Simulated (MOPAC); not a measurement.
# C3H9BO (SMILES CCB(C)O) at PM6-DH+

Aim: the adiabatic ionisation energy of C3H9BO at PM6-DH+, from 2 runs. 

The results are computed with MOPAC 23.2.5.

4 further runs of the same task are left out: 1 that didn't finish, 3 set aside as unsound or not needed.

## 1. The molecule

C3H9BO: 14 atoms, total charge 0, spin state singlet. As SMILES, `CCB(C)O`. All atoms were displaced at random from a relaxed shape. The run starts from this shape.

Bond lengths: C1–C2 1.508 Å, C2–B3 1.593 Å, B3–C4 1.569 Å, B3–O5 1.359 Å, C1–H6 1.120 Å, C1–H7 1.102 Å, C1–H8 1.099 Å, C2–H9 1.111 Å, C2–H10 1.081 Å, C4–H11 1.088 Å, C4–H12 1.111 Å, C4–H13 1.083 Å, O5–H14 0.973 Å. Some angles: C1–C2–B3 117.0°, C2–B3–C4 122.3°, C2–B3–O5 120.5°, C4–B3–O5 117.2°, C1–C2–H9 110.6°, C1–C2–H10 111.3°, B3–C2–H9 105.4°, B3–C2–H10 108.3°, C2–C1–H6 111.9°, C2–C1–H7 112.4°.

## 2. A structure relaxation at PM6-DH+

File mol.mop:

```
CYCLES=300 DISP MULLIK PRECISE GNORM=0.01 CHARGE=0 PM6-DH+ AUX(PRECISION=9) THREADS=1
C3H9BO
CCB(C)O
C -0.541354 1 1.734966 1 -0.689918 1
C 0.099021 1 0.802591 1 0.307091 1
B 0.079073 1 -0.751460 1 -0.040670 1
C 0.629988 1 -1.838564 1 0.948130 1
O -0.446848 1 -1.188931 1 -1.214496 1
H -0.053873 1 1.668437 1 -1.696378 1
H -0.464781 1 2.792064 1 -0.386763 1
H -1.607016 1 1.517446 1 -0.849685 1
H 1.170571 1 1.058326 1 0.449792 1
H -0.321589 1 0.934058 1 1.294409 1
H 0.817353 1 -2.792388 1 0.460272 1
H -0.127454 1 -2.041218 1 1.734876 1
H 1.512391 1 -1.490441 1 1.470733 1
H -0.759215 1 -0.469597 1 -1.789851 1
```

On the command line:

```bash
$ mopac mol.mop
```

mol.out:

```text
MOPAC v23.2.5
PM6-DH+ CALCULATION RESULTS
[...]
 *  GNORM      - EXIT WHEN GRADIENT NORM DROPS BELOW 0.010
[...]
           Empirical Formula: C3 H9 O B  =    14 atoms
      MOLECULAR POINT GROUP   :   C1
[...]
 CYCLE:     1 TIME:   0.000 TIME LEFT:  2.00D  GRAD.:    44.310 HEAT: -99.97863
[...]
 CYCLE:   108 TIME:   0.008 TIME LEFT:  2.00D  GRAD.:     0.010 HEAT: -101.5450
[...]
     SCF FIELD WAS ACHIEVED
[...]
                              SUM =       -101.54498 KCAL/MOL = FINAL HEAT OF FORMATION
          TOTAL ENERGY            =       -838.89750 EV
          ELECTRONIC ENERGY       =      -3077.29291 EV
          CORE-CORE REPULSION     =       2238.39541 EV
          COSMO AREA              =        124.90 SQUARE ANGSTROMS
          COSMO VOLUME            =        111.96 CUBIC ANGSTROMS
          GRADIENT NORM           =          0.00971          =       0.00259 PER ATOM
          IONIZATION POTENTIAL    =         10.256565 EV
          HOMO LUMO ENERGIES (EV) =        -10.257  1.402
          NO. OF FILLED LEVELS    =         15
          MOLECULAR WEIGHT        =         71.9135         POINT GROUP:  Cs
[...]
                             CARTESIAN COORDINATES
   1    C       -0.520953448     1.727984854    -0.705544751
   2    C        0.067585959     0.819572195     0.353427412
   3    B        0.068842740    -0.720495925    -0.026398538
   4    C        0.628654431    -1.834993099     0.936258089
   5    O       -0.415624327    -1.198238757    -1.217681812
   6    H        0.035125118     1.674074715    -1.649275059
   7    H       -0.495017718     2.778805695    -0.385824460
   8    H       -1.570993178     1.490075419    -0.914350372
   9    H        1.115209629     1.087070228     0.576151699
  10    H       -0.480783990     0.905835838     1.307604151
  11    H        0.545913107    -2.819853972     0.473767271
  12    H        0.063355206    -1.832636851     1.868348436
  13    H        1.676210514    -1.635495736     1.161774229
[...]
              NET ATOMIC CHARGES AND DIPOLE CONTRIBUTIONS
  ATOM NO.   TYPE          CHARGE      No. of ELECS.   s-Pop       p-Pop
    1          C          -0.445205        4.4452     1.07670     3.36850
    2          C          -0.367405        4.3674     1.09135     3.27606
    3          B           0.369413        2.6306     0.99402     1.63657
    4          C          -0.580463        4.5805     1.09004     3.49042
    5          O          -0.506006        6.5060     1.71373     4.79228
    6          H           0.139569        0.8604     0.86043
    7          H           0.146188        0.8538     0.85381
    8          H           0.139697        0.8603     0.86030
    9          H           0.146506        0.8535     0.85349
   10          H           0.146505        0.8535     0.85349
   11          H           0.164767        0.8352     0.83523
   12          H           0.160086        0.8399     0.83991
[...]
 DIPOLE           X         Y         Z       TOTAL
 POINT-CHG.     0.001     1.275     0.325     1.315
 HYBRID        -0.178     0.219    -0.337     0.439
 SUM           -0.177     1.493    -0.012     1.504
[...]
 * JOB ENDED NORMALLY *
[...]
```

Wall time 0.38 s (1 thread of Arm Neoverse V2, shared host).

Step by step:

| step | energy from the first frame kept (eV) | largest force (eV/Å) |
| --- | --- | --- |
| 0 | 0.0000 | 0.8133 |
| 5 | -0.0567 | 0.2976 |
| 10 | -0.0657 | 0.1043 |
| 15 | -0.0669 | 0.0258 |
| 20 | -0.0671 | 0.0059 |
| 25 | -0.0671 | 0.0030 |
| 30 | -0.0671 | 0.0037 |
| 35 | -0.0672 | 0.0334 |
| 40 | -0.0673 | 0.0065 |
| 45 | -0.0674 | 0.0066 |
| 50 | -0.0674 | 0.0117 |
| 55 | -0.0675 | 0.0045 |
| 60 | -0.0677 | 0.0073 |
| 65 | -0.0677 | 0.0028 |
| 70 | -0.0677 | 0.0076 |
| 75 | -0.0678 | 0.0022 |
| 80 | -0.0678 | 0.0008 |
| 85 | -0.0678 | 0.0008 |
| 90 | -0.0679 | 0.0086 |
| 95 | -0.0679 | 0.0012 |
| 100 | -0.0679 | 0.0023 |
| 105 | -0.0679 | 0.0113 |
| 107 | -0.0679 | 0.0002 |

After the run. Bond lengths: C1–C2 1.514 Å, C2–B3 1.586 Å, B3–C4 1.576 Å, B3–O5 1.372 Å, C1–H6 1.097 Å, C1–H7 1.099 Å, C1–H8 1.097 Å, C2–H9 1.104 Å, C2–H10 1.104 Å, C4–H11 1.091 Å, C4–H12 1.090 Å, C4–H13 1.090 Å, O5–H14 0.951 Å. Some angles: C1–C2–B3 114.5°, C2–B3–C4 122.7°, C2–B3–O5 123.1°, C4–B3–O5 114.2°, C1–C2–H9 111.4°, C1–C2–H10 111.4°, B3–C2–H9 106.4°, B3–C2–H10 106.5°, C2–C1–H6 112.0°, C2–C1–H7 111.2°.

## 3. The doublet cation: a structure relaxation at PM6-DH+

File run.mop:

```
PM6-DH+ DISP DOUBLET CHARGE=1 UHF CYCLES=300 GNORM=0.05 THREADS=1 AUX(PRECISION=6)
PM6-DH+ optimise

C -0.520953 1 1.727985 1 -0.705545 1
C 0.067586 1 0.819572 1 0.353427 1
B 0.068843 1 -0.720496 1 -0.026399 1
C 0.628654 1 -1.834993 1 0.936258 1
O -0.415624 1 -1.198239 1 -1.217682 1
H 0.035125 1 1.674075 1 -1.649275 1
H -0.495018 1 2.778806 1 -0.385824 1
H -1.570993 1 1.490075 1 -0.914350 1
H 1.115210 1 1.087070 1 0.576152 1
H -0.480784 1 0.905836 1 1.307604 1
H 0.545913 1 -2.819854 1 0.473767 1
H 0.063355 1 -1.832637 1 1.868348 1
H 1.676211 1 -1.635496 1 1.161774 1
H -0.770835 1 -0.582358 1 -1.849866 1
```

On the command line:

```bash
$ mopac run.mop
```

run.out, shortened:

```text
MOPAC v23.2.5
PM6-DH+ CALCULATION RESULTS
[...]
 *  GNORM      - EXIT WHEN GRADIENT NORM DROPS BELOW 0.050
[...]
           Empirical Formula: C3 H9 O B  =    14 atoms
      MOLECULAR POINT GROUP   :   Cs
[...]
 CYCLE:     1 TIME:   0.008 TIME LEFT:  2.00D  GRAD.:   174.817 HEAT:  128.5829
[...]
 CYCLE:    55 TIME:   0.008 TIME LEFT:  2.00D  GRAD.:     0.044 HEAT:  107.6153
[...]
     SCF FIELD WAS ACHIEVED
[...]
                              SUM =        107.61533 KCAL/MOL = FINAL HEAT OF FORMATION
          TOTAL ENERGY            =       -829.82605 EV
          ELECTRONIC ENERGY       =      -3056.59104 EV
          CORE-CORE REPULSION     =       2226.76499 EV
          COSMO AREA              =        125.78 SQUARE ANGSTROMS
          COSMO VOLUME            =        112.64 CUBIC ANGSTROMS
          GRADIENT NORM           =          0.04394          =       0.01174 PER ATOM
          IONIZATION POTENTIAL    =         15.174442 EV
          ALPHA SOMO LUMO (EV)    =        -15.174 -4.684
          BETA  SOMO LUMO (EV)    =        -17.261 -7.121
          NO. OF ALPHA ELECTRONS  =         15
          NO. OF BETA  ELECTRONS  =         14
          MOLECULAR WEIGHT        =         71.9135         POINT GROUP:  Cs
[...]
                             CARTESIAN COORDINATES
[...]
              NET ATOMIC CHARGES AND DIPOLE CONTRIBUTIONS
  ATOM NO.   TYPE          CHARGE      No. of ELECS.   s-Pop       p-Pop
    1          C          -0.514611        4.5146     1.08202     3.43259
    2          C          -0.220096        4.2201     1.16163     3.05847
    3          B           0.720733        2.2793     0.95099     1.32828
    4          C          -0.594633        4.5946     1.10092     3.49371
    5          O          -0.436897        6.4369     1.52359     4.91331
    6          H           0.192173        0.8078     0.80783
    7          H           0.239171        0.7608     0.76083
    8          H           0.193346        0.8067     0.80665
    9          H           0.183382        0.8166     0.81662
   10          H           0.183639        0.8164     0.81636
   11          H           0.221842        0.7782     0.77816
   12          H           0.214077        0.7859     0.78592
[...]
                    (S**2)  =    0.756216
[...]
 * JOB ENDED NORMALLY *
[...]
```

Wall time 0.22 s (1 thread of Arm Neoverse V2, shared host).

The path in brief:

| step | energy from the first frame kept (eV) | largest force (eV/Å) |
| --- | --- | --- |
| 0 | 0.0000 | 5.0181 |
| 3 | -0.6971 | 1.6720 |
| 6 | -0.8185 | 0.9718 |
| 9 | -0.8771 | 0.2901 |
| 12 | -0.8905 | 0.2910 |
| 15 | -0.8986 | 0.2770 |
| 18 | -0.9072 | 0.0763 |
| 21 | -0.9086 | 0.0257 |
| 24 | -0.9088 | 0.0581 |
| 27 | -0.9091 | 0.0146 |
| 30 | -0.9092 | 0.0058 |
| 33 | -0.9092 | 0.0032 |
| 36 | -0.9092 | 0.0018 |
| 39 | -0.9092 | 0.0018 |
| 42 | -0.9092 | 0.0132 |
| 45 | -0.9092 | 0.0037 |
| 48 | -0.9092 | 0.0012 |
| 51 | -0.9092 | 0.0019 |
| 54 | -0.9092 | 0.0009 |

After the run. Bond lengths: C1–C2 1.459 Å, C2–B3 1.888 Å, B3–C4 1.534 Å, B3–O5 1.264 Å, C1–H6 1.103 Å, C1–H7 1.126 Å, C1–H8 1.103 Å, C2–H9 1.099 Å, C2–H10 1.099 Å, C4–H11 1.106 Å, C4–H12 1.100 Å, C4–H13 1.100 Å, O5–H14 0.899 Å. Some angles: C1–C2–B3 111.8°, C2–B3–C4 110.2°, C2–B3–O5 109.3°, C4–B3–O5 140.4°, C1–C2–H9 117.8°, C1–C2–H10 117.7°, B3–C2–H9 92.8°, B3–C2–H10 93.5°, C2–C1–H6 115.5°, C2–C1–H7 108.4°.

## 4. What came out

Level: PM6-DH+.

```
                                                               quantity            value
                                run 1, PM6-DH+: total energy at the end     -30.82891 Eh
                                          run 1, PM6-DH+: dipole moment           1.50 D
                                            run 1, PM6-DH+: HOMO energy        -10.26 eV
                                            run 1, PM6-DH+: LUMO energy          1.40 eV
                                          run 1, PM6-DH+: HOMO–LUMO gap         11.66 eV
                                      run 1, PM6-DH+: dispersion energy     -2.90 kJ/mol
                                      run 1, PM6-DH+: heat of formation  -101.5 kcal/mol
                                doublet cation: total energy at the end     -30.49554 Eh
                             doublet cation: HOMO energy (over α and β)        -15.17 eV
                             doublet cation: LUMO energy (over α and β)         -7.12 eV
                                      doublet cation: dispersion energy     -3.04 kJ/mol
                                      doublet cation: heat of formation   107.6 kcal/mol
                                                   doublet cation: ⟨S²⟩            0.756
adiabatic ionisation energy (to the doublet cation, no zero-point term)         9.070 eV
```

**Reading.** The adiabatic ionisation energy (to the doublet cation, no zero-point term) is 9.07 eV (209 kcal/mol). The optimisation (run 1, PM6-DH+) took 107 steps and changed the energy by -0.068 eV. Mulliken charges (run 1, PM6-DH+) run from -0.75 on C4 to +0.50 on B3. The optimisation (doublet cation) took 54 steps and changed the energy by -0.909 eV.
